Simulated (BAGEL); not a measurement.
# BH2BrO2 (SMILES OB(O)Br): RI-MP2/6-31G(d) (density fitting with qzvpp-jkfit, spherical functions)

What is the energy change on altering one bond length of BH2BrO2 at RI-MP2/6-31G* (density fitting with qzvpp-jkfit, spherical functions)? 

Program for the calculation: BAGEL 1.2.2.

5 further runs of the same task are left out: 4 that didn't finish, 1 set aside as unsound or not needed.

## Step 1: The system as given

BH2BrO2: 6 atoms, total charge 0, spin state singlet. As SMILES, `OB(O)Br`. The coordinates come from a PBE0-D4/def2-TZVP relaxation. This is one conformer, not always the lowest.

Bond lengths: O1–B2 1.354 Å, B2–O3 1.347 Å, B2–Br4 1.936 Å, O1–H5 0.960 Å, O3–H6 0.962 Å. Angles: O1–B2–O3 121.5°, O1–B2–Br4 120.8°, O3–B2–Br4 117.8°, B2–O1–H5 113.7°, B2–O3–H6 112.1°.

## Step 2: The energy at RI-MP2/6-31G(d) (density fitting with qzvpp-jkfit, spherical functions)

The input, input.json:

```json
{ "bagel" : [

{
  "title" : "molecule",
  "basis" : "6-31gs.json",
  "df_basis" : "qzvpp-jkfit",
  "angstrom" : true,
  "geometry" : [
    { "atom" : "O", "xyz" : [    0.519800,    0.855600,   -0.555500 ] },
    { "atom" : "B", "xyz" : [   -0.165400,   -0.158400,    0.024500 ] },
    { "atom" : "O", "xyz" : [    0.328800,   -0.823900,    1.085700 ] },
    { "atom" : "Br", "xyz" : [   -1.897400,   -0.698400,   -0.652400 ] },
    { "atom" : "H", "xyz" : [    0.065300,    1.251400,   -1.302300 ] },
    { "atom" : "H", "xyz" : [    1.190900,   -0.490300,    1.353800 ] }
  ]
},
{
  "title" : "hf"
},
{
  "title" : "mp2",
  "ncore" : 12
}

]}
```

The basis set 6-31G* is read from a file made from the Basis Set Exchange's data (not shown).

Run with:

```
$ BAGEL_NUM_THREADS=1 BAGEL input.json > input.out
```

Log:

```text
* using 1 threads per process

  ===============================================================
  ===============================================================

  *** Geometry ***

  { "atom" : "O", "xyz" : [      0.982280,      1.616850,     -1.049743 ] },
  { "atom" : "B", "xyz" : [     -0.312561,     -0.299333,      0.046298 ] },
  { "atom" : "O", "xyz" : [      0.621342,     -1.556945,      2.051676 ] },
  { "atom" : "Br", "xyz" : [     -3.585566,     -1.319785,     -1.232857 ] },
  { "atom" : "H", "xyz" : [      0.123399,      2.364803,     -2.460990 ] },
  { "atom" : "H", "xyz" : [      2.250475,     -0.926533,      2.558311 ] },

  Number of auxiliary basis functions:      531

  Since a DF basis is specified, we compute 2- and 3-index integrals:
    o Being stored without compression. Storage requirement is 0.026 GB

  Number of basis functions:       78
  Number of electrons      :       58

    * METHOD: MOLECULE                             0.32

  *** RHF ***

  === Nuclear Repulsion ===
   223.8001005679

      * DIIS with orbital gradients will be used.

  === RHF iteration (6-31gs.json) ===
      0      -2747.60315397          0.02199887           0.10
      1      -2747.75209006          0.01322630           0.10
      2      -2747.81903631          0.00126452           0.10
      3      -2747.82004628          0.00027029           0.10
      4      -2747.82008166          0.00008085           0.10
      5      -2747.82008577          0.00002172           0.10
      6      -2747.82008635          0.00000711           0.10
      7      -2747.82008641          0.00000243           0.10
      8      -2747.82008641          0.00000084           0.10
      9      -2747.82008641          0.00000030           0.10
     10      -2747.82008641          0.00000007           0.10
     11      -2747.82008641          0.00000002           0.10
     12      -2747.82008641          0.00000001           0.10
    * SCF iteration converged.

    * Permanent dipole moment:
           (   -0.664395,    -0.632266,     0.190618) a.u.

    * METHOD: HF                                   1.58

  *** RHF ***

  === Nuclear Repulsion ===
   223.8001005679

      * DIIS with orbital gradients will be used.

  === RHF iteration (6-31gs.json) ===
      0      -2747.82008641          0.00000000           0.10
    * SCF iteration converged.

    * Permanent dipole moment:
           (   -0.664395,    -0.632266,     0.190617) a.u.

  === DF-MP2 calculation ===

    * freezing 12 orbitals
    * 3-index integral transformation done
    * assembly done

      MP2 correlation energy:   -0.6786632694      0.06

      MP2 total energy:       -2748.4987496824

    * METHOD: MP2                                  0.28

  ===============================================================
```

Wall time 2.4 s (1 thread of Arm Neoverse V1, shared host); peak memory 0.13 GiB.

## Step 3: The distorted shape, same level

The input, input.json:

```json
{ "bagel": [

{
  "title": "molecule",
  "basis": "6-31gs.json",
  "df_basis": "qzvpp-jkfit",
  "angstrom": true,
  "geometry": [
    { "atom": "O", "xyz": [    0.622564,    1.007677,   -0.642487 ] },
    { "atom": "B", "xyz": [   -0.165400,   -0.158400,    0.024500 ] },
    { "atom": "O", "xyz": [    0.328800,   -0.823900,    1.085700 ] },
    { "atom": "Br", "xyz": [   -1.897400,   -0.698400,   -0.652400 ] },
    { "atom": "H", "xyz": [    0.168064,    1.403477,   -1.389287 ] },
    { "atom": "H", "xyz": [    1.190900,   -0.490300,    1.353800 ] }
  ]
},
{ "title": "hf", "charge": 0 },
{ "title": "mp2", "charge": 0, "ncore": 12 }

]}
```

The basis set 6-31G* is read from a file made from the Basis Set Exchange's data (not shown).

Run with:

```
$ BAGEL_NUM_THREADS=1 BAGEL input.json > input.out
```

Log:

```text
* using 1 threads per process

  ===============================================================
  ===============================================================

  *** Geometry ***

  { "atom" : "O", "xyz" : [      1.176475,      1.904234,     -1.214124 ] },
  { "atom" : "B", "xyz" : [     -0.312561,     -0.299333,      0.046298 ] },
  { "atom" : "O", "xyz" : [      0.621342,     -1.556945,      2.051676 ] },
  { "atom" : "Br", "xyz" : [     -3.585566,     -1.319785,     -1.232857 ] },
  { "atom" : "H", "xyz" : [      0.317595,      2.652187,     -2.625372 ] },
  { "atom" : "H", "xyz" : [      2.250475,     -0.926533,      2.558311 ] },

  Number of auxiliary basis functions:      531

  Since a DF basis is specified, we compute 2- and 3-index integrals:
    o Being stored without compression. Storage requirement is 0.026 GB

  Number of basis functions:       78
  Number of electrons      :       58

    * METHOD: MOLECULE                             0.32

  *** RHF ***

  === Nuclear Repulsion ===
   217.2083883303

      * DIIS with orbital gradients will be used.

  === RHF iteration (6-31gs.json) ===
      0      -2747.56267464          0.02275928           0.10
      1      -2747.70859928          0.01460642           0.10
      2      -2747.79188329          0.00135723           0.10
      3      -2747.79305003          0.00040375           0.10
      4      -2747.79312665          0.00011888           0.10
      5      -2747.79313505          0.00003322           0.10
      6      -2747.79313602          0.00001516           0.10
      7      -2747.79313623          0.00000358           0.10
      8      -2747.79313624          0.00000164           0.10
      9      -2747.79313624          0.00000058           0.10
     10      -2747.79313624          0.00000017           0.10
     11      -2747.79313624          0.00000008           0.10
     12      -2747.79313624          0.00000003           0.10
     13      -2747.79313624          0.00000001           0.10
    * SCF iteration converged.

    * Permanent dipole moment:
           (   -0.453698,    -0.339920,     0.032888) a.u.

    * METHOD: HF                                   1.67

  *** RHF ***

  === Nuclear Repulsion ===
   217.2083883303

      * DIIS with orbital gradients will be used.

  === RHF iteration (6-31gs.json) ===
      0      -2747.79313624          0.00000000           0.10
    * SCF iteration converged.

    * Permanent dipole moment:
           (   -0.453698,    -0.339920,     0.032888) a.u.

  === DF-MP2 calculation ===

    * freezing 12 orbitals
    * 3-index integral transformation done
    * assembly done

      MP2 correlation energy:   -0.6850194315      0.06

      MP2 total energy:       -2748.4781556753

    * METHOD: MP2                                  0.28

  ===============================================================
```

Run time: 2.4 s. Hardware: 1 thread of Arm Neoverse V1, shared host; peak memory 0.13 GiB.

## Step 4: Results

At RI-MP2/6-31G* (density fitting with qzvpp-jkfit, spherical functions), 12 core orbitals frozen:

| quantity | value |
| --- | --- |
| first shape: total energy | -2748.49875 Eh |
| first shape: correlation energy (12 core orbitals frozen) | -678.7 mEh |
| distorted shape: total energy | -2748.47816 Eh |
| distorted shape: correlation energy (12 core orbitals frozen) | -685.0 mEh |
| energy change with the O1–B2 bond stretched from 1.354 to 1.557 Å | 0.560 eV |

In words: With the O1–B2 bond stretched from 1.354 to 1.557 Å the energy rises by 0.56 eV (12.9 kcal/mol). The first shape isn't relaxed at this level, so the change isn't measured from a minimum.
